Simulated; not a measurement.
# Sc2Be: a trial structure relaxed, part 2 of 3

Where does Sc2Be go from the start given, cubic Laves (C15) type (Fd-3m, No. 227)?

DFT r2SCAN, scalar-relativistic, plane waves, PAW.

### 4 Relaxing cell and atoms

input.yaml

```yaml
crystal:
  lattice:
    - [0.0, 3.935876174, 3.935876174]
    - [3.935876174, 0.0, 3.935876174]
    - [3.935876174, 3.935876174, 0.0]
  atoms:
    - { symbol: Sc, position: [0.125, 0.125, 0.125] }
    - { symbol: Sc, position: [0.625, 0.125, 0.125] }
    - { symbol: Sc, position: [0.125, 0.125, 0.625] }
    - { symbol: Sc, position: [0.125, 0.625, 0.125] }
    - { symbol: Be, position: [0.5, 0.5, 0.5] }
    - { symbol: Be, position: [0.75, 0.75, 0.75] }
basis:
  ecutwfc: 500
kpoints:
  mp_grid: { grid: [8, 8, 8] }
hamiltonian:
  xc: r2scan
scf:
  occupations: { method: gaussian, width: 0.1 }
output:
  forces: true
  stress: true
  eigenvalues: true
relax:
  adjacent_minimum: "off"
  f_tol: 0.01
  max_steps: 80
  cell: { stress_tol: 0.05 }
```

The run is started by

```bash
$ dft run input.yaml --threads 1 --pin off --max-ram 2560MiB --backend cpu --events-out ev --progress --plain --runs-dir out
```

Output:

```text
Warning: RAYON_NUM_THREADS=1 ignored (pool sized by the plan → 1); use --threads N
Engine: dft, x86_64-unknown-linux-gnu
Pseudopotentials: kind: paw
Pseudopotential: Sc, paw, valence charge 11, recommended cutoff 500 eV (meta_gga), Sc.paw
Pseudopotential: Be, paw, valence charge 2, recommended cutoff 500 eV (meta_gga), Be.paw
Functional definition: r2SCAN
  parameter k0 = 0.174
  parameter k1 = 0.065
  parameter a1 = 4.9479
  exchange = r2scan_x(k0 = k0, k1 = k1, a1 = a1)
  correlation = r2scan_c
Crystal: 6 atoms, lattice volume = 121.942 Å³
Basis set: ecut = 500 eV, 3119 PW (Γ), exchange–correlation on 180×180×180 points (64 copies of the dense FFT grid, shifted against one another)
Bands: 30, of which v1, the nominal top of the filled ones, is band 24 counted from 1 (23 counted from 0)
Symmetry: 48 space group operations
Space group: Fd-3m (ITA 227), of the structure as read, at distance tolerance 5.0e-5 Å
k-points: 29 of 512
Non-local potential: Sc, projectors of the file, l = 0: 3, l = 1: 2, l = 2: 3, l = 3: 1
Non-local potential: Be, projectors of the file, l = 0: 2, l = 1: 2, l = 2: 1
PAW form: soft (Blöchl's): semilocal exchange-correlation on the pseudo side does not see the compensation charge
PAW frozen core: Sc, regenerated for the run's functional (the file was generated under x = pbe(κ = 0.804, μ = 0.2195149727645171), c = pbe(β = 0.06672455060314922))
PAW frozen core: Be, regenerated for the run's functional (the file was generated under x = pbe(κ = 0.804, μ = 0.2195149727645171), c = pbe(β = 0.06672455060314922))
PAW one-centre angular grid: Sc, 590 points (default); XC on 160 Gauss nodes
PAW one-centre angular grid: Be, 302 points (default); XC on 255 of its mesh's 2635 points in the sphere
Initial density: superposition of atomic densities (neutral atoms: chi_scale 0, normalization atom), corrected by the library's trained network
Initial wavefunctions: pseudopotential atomic-orbital guess
Functional: x = r2scan, c = r2scan; τ floored in thin density (d = 2e-4 eV/Å³)
SCF iter   1: F=—  HF=-8743.958039 eV  |F-HF|=—  |Δ(HF+E_count)|=         —  Δρ=1.13e-2  dr2=1.37e-1  dr2_τ=5.26e-2  ethr=1.77e-3  ⟨swp⟩=6.4  Hψ=3860  notcnv=0
preconditioner: auto → Kerker (q_TF=auto, 2.336 Å⁻¹)  [metal: Δε(μ)=0.018 eV  Ē_g=2.879 eV  σ=0.100 eV  W_gap=0.10  n_scr=26 (ndim 8)  ℏωp=13.5 eV  f_vac=0.000  D(μ)=3.82/eV (n_scr^D=26)]
SCF iter   2: F=—  HF=-8744.128010 eV  |F-HF|=—  |Δ(HF+E_count)|=   1.70e-1  Δρ=5.37e-3  dr2=2.80e-2  dr2_τ=1.25e-3  ethr=2.86e-4  ⟨swp⟩=2.0  Hψ=1836  notcnv=0  defer=20
SCF iter   3: F=—  HF=-8744.131427 eV  |F-HF|=—  |Δ(HF+E_count)|=   3.42e-3  Δρ=1.92e-3  dr2=3.84e-3  dr2_τ=1.59e-4  ethr=5.84e-5  ⟨swp⟩=2.9  Hψ=1506  notcnv=0  defer=20
SCF iter   4: F=—  HF=-8744.133349 eV  |F-HF|=—  |Δ(HF+E_count)|=   1.92e-3  Δρ=4.39e-4  dr2=2.23e-4  dr2_τ=9.89e-6  ethr=8.00e-6  ⟨swp⟩=2.5  Hψ=1218  notcnv=0  defer=20
SCF iter   5: F=—  HF=-8744.133463 eV  |F-HF|=—  |Δ(HF+E_count)|=   1.15e-4  Δρ=8.19e-5  dr2=1.05e-5  dr2_τ=3.80e-7  ethr=4.64e-7  ⟨swp⟩=2.0  Hψ=1082  notcnv=0  defer=20
SCF iter   6: F=—  HF=-8744.133542 eV  |F-HF|=—  |Δ(HF+E_count)|=   7.82e-5  Δρ=1.89e-5  dr2=4.04e-7  dr2_τ=1.64e-8  ethr=2.19e-8  ⟨swp⟩=2.0  Hψ=1099  notcnv=0  defer=20
SCF iter   7: F=-8744.133542 eV  HF=-8744.133542 eV  |F-HF|=6.76e-9  |Δ(HF+E_count)|=   2.91e-7  Δρ=3.96e-6  dr2=2.49e-8  dr2_τ=5.55e-10  ethr=2.08e-10  ⟨swp⟩=7.9  Hψ=3294  notcnv=0
SCF 1 converged in 7 iterations: F = -8744.133542 eV  dr2 = 2.49e-8
relax step   1: F+E_penalty+E_count = -8744.13354186 eV  Δ(F+E_penalty+E_count) = +0.000e0 eV  max|allowed force component| = 5.011e-18 eV/Å  Δτ_max = 0.0000 Å  P = +0.460 GPa  Ω = 121.942 Å³  (7 SCF iters, dr2 threshold 1.00e-7 eV, accepted)
Crystal: 6 atoms, lattice volume = 123.476 Å³
Initial density: handed on by an earlier stage of this run
Initial wavefunctions: those handed on with the density
iter 1 solved again at ethr=3.73e-6 eV; its pass at ethr=3.10e-3 eV (dr2=1.79e-3 eV) is discarded
SCF iter   1: F=—  HF=-8744.126920 eV  |F-HF|=—  |Δ(HF+E_count)|=         —  Δρ=6.39e-4  dr2=1.79e-3  dr2_τ=4.34e-3  ethr=3.73e-6  ⟨swp⟩=1.6  Hψ=4188  notcnv=0
preconditioner: auto → Kerker (q_TF=auto, 2.331 Å⁻¹)  [metal: Δε(μ)=0.034 eV  Ē_g=2.824 eV  σ=0.100 eV  W_gap=0.19  n_scr=26 (ndim 8)  ℏωp=13.4 eV  f_vac=0.000  D(μ)=3.72/eV (n_scr^D=26)]
SCF iter   2: F=—  HF=-8744.134677 eV  |F-HF|=—  |Δ(HF+E_count)|=   7.76e-3  Δρ=2.80e-4  dr2=2.85e-4  dr2_τ=7.25e-6  ethr=3.73e-6  ⟨swp⟩=2.0  Hψ=1454  notcnv=0
SCF iter   3: F=—  HF=-8744.134701 eV  |F-HF|=—  |Δ(HF+E_count)|=   2.42e-5  Δρ=1.09e-4  dr2=2.10e-5  dr2_τ=4.77e-7  ethr=5.94e-7  ⟨swp⟩=2.0  Hψ=1106  notcnv=0
SCF iter   4: F=—  HF=-8744.134704 eV  |F-HF|=—  |Δ(HF+E_count)|=   2.69e-6  Δρ=3.56e-5  dr2=2.26e-6  dr2_τ=2.79e-7  ethr=4.38e-8  ⟨swp⟩=2.9  Hψ=1552  notcnv=0
SCF iter   5: F=-8744.134704 eV  HF=-8744.134704 eV  |F-HF|=2.31e-8  |Δ(HF+E_count)|=   1.05e-7  Δρ=1.21e-5  dr2=2.42e-7  dr2_τ=3.00e-9  ethr=1.10e-9  ⟨swp⟩=5.6  Hψ=3409  notcnv=0
SCF 2 converged in 5 iterations: F = -8744.134704 eV  dr2 = 2.42e-7
relax step   2: F+E_penalty+E_count = -8744.13470387 eV  Δ(F+E_penalty+E_count) = -1.162e-3 eV  max|allowed force component| = 1.407e-17 eV/Å  Δτ_max = 0.0000 Å  P = -0.093 GPa  Ω = 123.476 Å³  energy of the carried Pulay correction = -5.748e-4 eV  (5 SCF iters, dr2 threshold 5.29e-7 eV, accepted)
Crystal: 6 atoms, lattice volume = 123.216 Å³
iter 1 solved again at ethr=1.08e-7 eV; its pass at ethr=3.10e-3 eV (dr2=5.20e-5 eV) is discarded
SCF iter   1: F=—  HF=-8744.134580 eV  |F-HF|=—  |Δ(HF+E_count)|=         —  Δρ=1.09e-4  dr2=5.24e-5  dr2_τ=1.22e-4  ethr=1.08e-7  ⟨swp⟩=2.1  Hψ=4301  notcnv=0
preconditioner: auto → Kerker (q_TF=auto, 2.332 Å⁻¹)  [metal: Δε(μ)=0.039 eV  Ē_g=2.823 eV  σ=0.100 eV  W_gap=0.22  n_scr=26 (ndim 8)  ℏωp=13.4 eV  f_vac=0.000  D(μ)=3.66/eV (n_scr^D=26)]
SCF iter   2: F=—  HF=-8744.134809 eV  |F-HF|=—  |Δ(HF+E_count)|=   2.29e-4  Δρ=4.84e-5  dr2=8.78e-6  dr2_τ=2.37e-7  ethr=1.08e-7  ⟨swp⟩=2.0  Hψ=1454  notcnv=0
SCF iter   3: F=—  HF=-8744.134877 eV  |F-HF|=—  |Δ(HF+E_count)|=   6.76e-5  Δρ=1.73e-5  dr2=4.95e-7  dr2_τ=1.45e-8  ethr=1.83e-8  ⟨swp⟩=2.0  Hψ=1106  notcnv=0
SCF iter   4: F=—  HF=-8744.134877 eV  |F-HF|=—  |Δ(HF+E_count)|=   6.27e-8  Δρ=4.98e-6  dr2=5.14e-8  dr2_τ=6.30e-9  ethr=1.03e-9  ⟨swp⟩=3.0  Hψ=1641  notcnv=0
SCF iter   5: F=-8744.134877 eV  HF=-8744.134877 eV  |F-HF|=6.49e-10  |Δ(HF+E_count)|=   1.21e-9  Δρ=1.81e-6  dr2=4.76e-9  dr2_τ=7.41e-11  ethr=4.48e-11  ⟨swp⟩=4.0  Hψ=2622  notcnv=0
SCF 3 converged in 5 iterations: F = -8744.134877 eV  dr2 = 4.76e-9
relax step   3: F+E_penalty+E_count = -8744.13487666 eV  Δ(F+E_penalty+E_count) = -1.728e-4 eV  max|allowed force component| = 1.388e-17 eV/Å  Δτ_max = 0.0000 Å  P = -0.001 GPa  Ω = 123.216 Å³  energy of the carried Pulay correction = -4.779e-4 eV  (5 SCF iters, dr2 threshold 2.15e-8 eV, accepted)
Initial wavefunctions: pseudopotential atomic-orbital guess (no wavefunctions were taken with the density)
iter 1 solved again at ethr=1.06e-6 eV; its pass at ethr=3.10e-3 eV (dr2=5.10e-4 eV) is discarded
SCF iter   1: F=—  HF=-8744.135282 eV  |F-HF|=—  |Δ(HF+E_count)|=         —  Δρ=2.34e-5  dr2=7.64e-8  dr2_τ=7.40e-7  ethr=1.06e-6  ⟨swp⟩=3.1  Hψ=5976  notcnv=0
eigensolver tolerance schedule: the retry pair's looser diagonalisation over-reported the residual by 6672.26 of it (diagonalisation noise at an unbounded share of the residual, at the tolerance the schedule requests for it); recorded, not acted on — ethr = c·dr2/N_el stays at c = 1.0e-1
preconditioner: auto → Kerker (q_TF=auto, 2.332 Å⁻¹)  [metal: Δε(μ)=0.038 eV  Ē_g=2.824 eV  σ=0.100 eV  W_gap=0.21  n_scr=26 (ndim 8)  ℏωp=13.4 eV  f_vac=0.000  D(μ)=3.67/eV (n_scr^D=26)]
SCF iter   2: F=—  HF=-8744.135354 eV  |F-HF|=—  |Δ(HF+E_count)|=   7.19e-5  Δρ=1.24e-5  dr2=2.24e-8  dr2_τ=3.09e-8  ethr=1.59e-10  ⟨swp⟩=3.1  Hψ=1648  notcnv=0
SCF iter   3: F=—  HF=-8744.135354 eV  |F-HF|=—  |Δ(HF+E_count)|=   4.21e-8  Δρ=9.45e-7  dr2=1.16e-9  dr2_τ=2.32e-10  ethr=4.67e-11  ⟨swp⟩=2.2  Hψ=1470  notcnv=0
SCF iter   4: F=—  HF=-8744.135354 eV  |F-HF|=—  |Δ(HF+E_count)|=  1.76e-10  Δρ=2.74e-7  dr2=1.51e-10  dr2_τ=1.79e-11  ethr=2.42e-12  ⟨swp⟩=2.3  Hψ=1214  notcnv=0
SCF iter   5: F=-8744.135354 eV  HF=-8744.135354 eV  |F-HF|=0.00e0  |Δ(HF+E_count)|=  3.46e-11  Δρ=1.22e-7  dr2=3.05e-11  dr2_τ=5.68e-13  ethr=1.00e-12  ⟨swp⟩=4.1  Hψ=2615  notcnv=0
SCF 4 converged in 5 iterations: F = -8744.135354 eV  dr2 = 3.05e-11
relax step   4: F+E_penalty+E_count = -8744.13535381 eV  Δ(F+E_penalty+E_count) = -4.771e-4 eV  max|allowed force component| = 8.095e-18 eV/Å  Δτ_max = 0.0000 Å  P = +0.001 GPa  Ω = 123.216 Å³  stress off target by 1.38e-3 GPa  SCF on the basis re-selected at this cell (its energy is not comparable with the rows above)  (5 SCF iters)
basis re-selected at this cell: Δ(F+E_penalty+E_count) = -4.771e-4 eV, ΔP = +0.002 GPa vs the last step (what re-selecting the basis moved, of the pressure what is left beyond the Pulay correction that the steps carried, after the strain that the cell walked since its last selection, with what the two solves' SCF thresholds leave and, on support functions, any second-order correction that the steps lacked; it is no measure of the basis error at this ecutwfc). This SCF's stress stands 1.38e-3 GPa from its target on what of the cell is left free (relax.cell.stress_tol is 5.00e-2 GPa) and its largest allowed force component is 8.10e-18 eV/Å (relax.f_tol is 1.00e-2 eV/Å): within both
SCF converged after 5 iterations
Free energy (F): -8744.135354 eV
Harris-Foulkes:  -8744.135354 eV  (|F-HF|=0.00e0)
Internal energy: -8744.116987 eV  (E = F + TS)
E sigma→0 (E₀):  -8744.126170 eV
Entropy (-TS):   -0.018367 eV (-3.061 meV/atom)
Fermi energy:    8.240077 eV
--- Per-component energies (eV) ---
  E_band       = -742.006061
  E_kinetic    = 1081.850611
  E_local      = -4200.197499  (includes V_loc(G=0)·N_el)
  E_nonlocal   = 345.298006
  E_hartree    = 1546.832937
  E_xc         = -434.855639
  E_vxc        = -606.906803  (∫ρ·V_xc dr)
  E_paw        = -3981.662475  (= ΣΔE_a)
  E_vpaw       = -495.120580  (= ΣTr[D̂ρ^β])
  E_aug_tail   = 0.000018  (compensation charges beyond the density's cutoff)
  E_vtau       = 39.404496  (kinetic-family band-sum trace: ∫τ·v_τ [+ j·A + Jᵃ·Aᵃ] dr)
  E_ewald      = -3100.404925
  E_core_change = -0.978022  (= ΣΔE_core)
  E_smearing   = -0.018367  (= −TS)
  E_closure    = -0.000000  (closes the sum)
  Σ components = -8744.135354   (vs F -8744.135354, Δ=0.00e0)
--- Forces (eV/Å), atoms counted from 1 ---
  atom   1  Sc     0.00000000    -0.00000000     0.00000000
  atom   2  Sc     0.00000000    -0.00000000    -0.00000000
  atom   3  Sc     0.00000000    -0.00000000     0.00000000
  atom   4  Sc     0.00000000    -0.00000000     0.00000000
  atom   5  Be    -0.00000000    -0.00000000    -0.00000000
  atom   6  Be     0.00000000     0.00000000    -0.00000000
  max |Σ_I F_I| component: 6.94e-18 eV/Å
--- Stress (GPa, compression-positive) ---
        0.001379      -0.000000      -0.000000
       -0.000000       0.001379      -0.000000
       -0.000000      -0.000000       0.001379
  P = ⅓ Tr σ = 0.0014 GPa (0.014 kbar)
--- Band table (eV; the first three rows and the last of 29) ---
  k-point 0: bands = ["-43.2282", "-42.9811", "-42.9811", "-42.9811", "-21.7066", "-21.1214", "-21.1214", "-21.1214", "-20.9429", "-20.9429", "-20.4893", "-20.4893", "-20.4893", "-20.2633", "-20.2633", "-20.2633", "1.9899", "5.2666", "6.5337", "6.5337", "6.5337", "7.4925", "7.4925", "7.4925", "8.7517", "8.9086", "8.9086", "9.2314", "9.2314", "9.2314"]
  k-point 1: bands = ["-43.2214", "-42.9882", "-42.9811", "-42.9811", "-21.6737", "-21.1130", "-21.1069", "-21.1069", "-20.9361", "-20.9361", "-20.5063", "-20.5063", "-20.4892", "-20.3112", "-20.2694", "-20.2694", "2.1174", "5.3531", "6.3036", "6.6078", "6.6078", "7.2792", "7.5235", "7.5235", "8.8918", "8.8918", "8.9892", "9.2521", "9.2670", "9.2670"]
  k-point 2: bands = ["-43.2029", "-43.0076", "-42.9811", "-42.9811", "-21.5893", "-21.0803", "-21.0737", "-21.0737", "-20.9091", "-20.9091", "-20.5588", "-20.5588", "-20.4892", "-20.4443", "-20.2818", "-20.2818", "2.4894", "5.4316", "5.8155", "6.8136", "6.8136", "7.0158", "7.5854", "7.5854", "8.8327", "8.8327", "8.9579", "9.4080", "9.4080", "9.6797"]
  k-point 28: bands = ["-43.1062", "-43.1062", "-42.9814", "-42.9814", "-21.1771", "-21.1771", "-20.9644", "-20.9644", "-20.7820", "-20.7820", "-20.7725", "-20.7725", "-20.5857", "-20.5857", "-20.3728", "-20.3728", "4.4586", "4.4586", "5.5894", "5.5894", "7.6322", "7.6322", "7.8176", "7.8176", "8.7649", "8.7649", "8.8354", "8.8354", "9.5325", "9.5325"]
--- Relaxed structure (3 steps of the walk, 3 accepted, 1 SCFs on fresh bases) ---
  F+E_penalty+E_count = -8744.13535381 eV   max|allowed force component| = 8.095e-18 eV/Å   (the final SCF, on the basis selected at the relaxed cell)
  cell:  # Å, volume = 123.2158 Å³
    - [-1.831149324321853e-34, 3.949530184191398, 3.949530184191398]
    - [3.949530184191398, -2.1973791891862235e-34, 3.949530184191398]
    - [3.949530184191398, 3.949530184191398, -3.0094541069289586e-34]
  atoms:
    - { symbol: Sc, position: [0.125, 0.125, 0.125] }
    - { symbol: Sc, position: [0.6249999999999999, 0.125, 0.125] }
    - { symbol: Sc, position: [0.125, 0.125, 0.6249999999999999] }
    - { symbol: Sc, position: [0.125, 0.6249999999999999, 0.125] }
    - { symbol: Be, position: [0.5, 0.5, 0.5] }
    - { symbol: Be, position: [0.7499999999999999, 0.7499999999999999, 0.7499999999999999] }
```

It took 29 s on 1 thread of Intel Xeon 6975P-C (Granite Rapids), shared host; peak memory 0.89 GiB.

Relaxation path:

```csv
step,E - E(step 1) (eV/cell),largest force component (eV/Å),pressure (GPa),volume (Å³)
1,0.0000,0.0000,0.46,121.94
2,-0.0012,0.0000,-0.09,123.48
3,-0.0013,0.0000,0.00,123.22
4,-0.0018,0.0000,0.00,123.22
```

Step 1 is the start. Step 4 repeats the geometry before it on a plane-wave basis chosen anew for that cell, so its energy need not be comparable with the rows above.

Lengths and angles in the start's conventional setting:

|  | before | after | change |
| --- | --- | --- | --- |
| a (Å) | 7.872 | 7.899 | +0.3 % |
| b (Å) | 7.872 | 7.899 | +0.3 % |
| c (Å) | 7.872 | 7.899 | +0.3 % |
| volume (Å³/atom) | 20.32 | 20.54 | +1.0 % |
| shortest distance (Å) | 2.783 | 2.793 | +0.3 % |
| space group (0.01 Å) | Fd-3m | Fd-3m | same |

Forces and stress were held to the start's 48 operations: a distortion of lower symmetry was not tested.

### 5 Reference for the rattle test

input.yaml: that of step 4 with these lines changed.

```diff
@@ -2,5 +2,5 @@
   lattice:
-    - [0.0, 3.935876174, 3.935876174]
-    - [3.935876174, 0.0, 3.935876174]
-    - [3.935876174, 3.935876174, 0.0]
+    - [0.0, 3.9495301842, 3.9495301842]
+    - [3.9495301842, 0.0, 3.9495301842]
+    - [3.9495301842, 3.9495301842, 0.0]
   atoms:
@@ -15,3 +15,3 @@
 kpoints:
-  mp_grid: { grid: [8, 8, 8] }
+  mp_grid: { grid: [6, 6, 6] }
 hamiltonian:
@@ -24,6 +24 @@
   eigenvalues: true
-relax:
-  adjacent_minimum: "off"
-  f_tol: 0.01
-  max_steps: 80
-  cell: { stress_tol: 0.05 }
```

The run is started by

```bash
$ dft run input.yaml --threads 1 --pin off --max-ram 2560MiB --backend cpu --events-out ev --progress --plain --runs-dir out
```

Output (excerpt; [...] marks lines left out):

```text
Warning: RAYON_NUM_THREADS=1 ignored (pool sized by the plan → 1); use --threads N
[...]
[... 4 set-up lines as earlier in the session ...]
[...]
Crystal: 6 atoms, lattice volume = 123.216 Å³
[...]
  atom   3  Sc     0.00000000    -0.00000000    -0.00000000
  atom   4  Sc     0.00000000    -0.00000000    -0.00000000
  atom   5  Be    -0.00000000     0.00000000     0.00000000
  atom   6  Be    -0.00000000    -0.00000000    -0.00000000
[...]
--- Stress (GPa, compression-positive) ---
        0.100261      -0.000000       0.000000
        0.000000       0.100261       0.000000
       -0.000000      -0.000000       0.100261
  P = ⅓ Tr σ = 0.1003 GPa (1.003 kbar)
--- Band table (eV; the first three rows and the last of 16) ---
[...]
```

It took 5 s on 1 thread of Intel Xeon 6975P-C (Granite Rapids), shared host; peak memory 0.84 GiB.

[end of part 2 of 3]
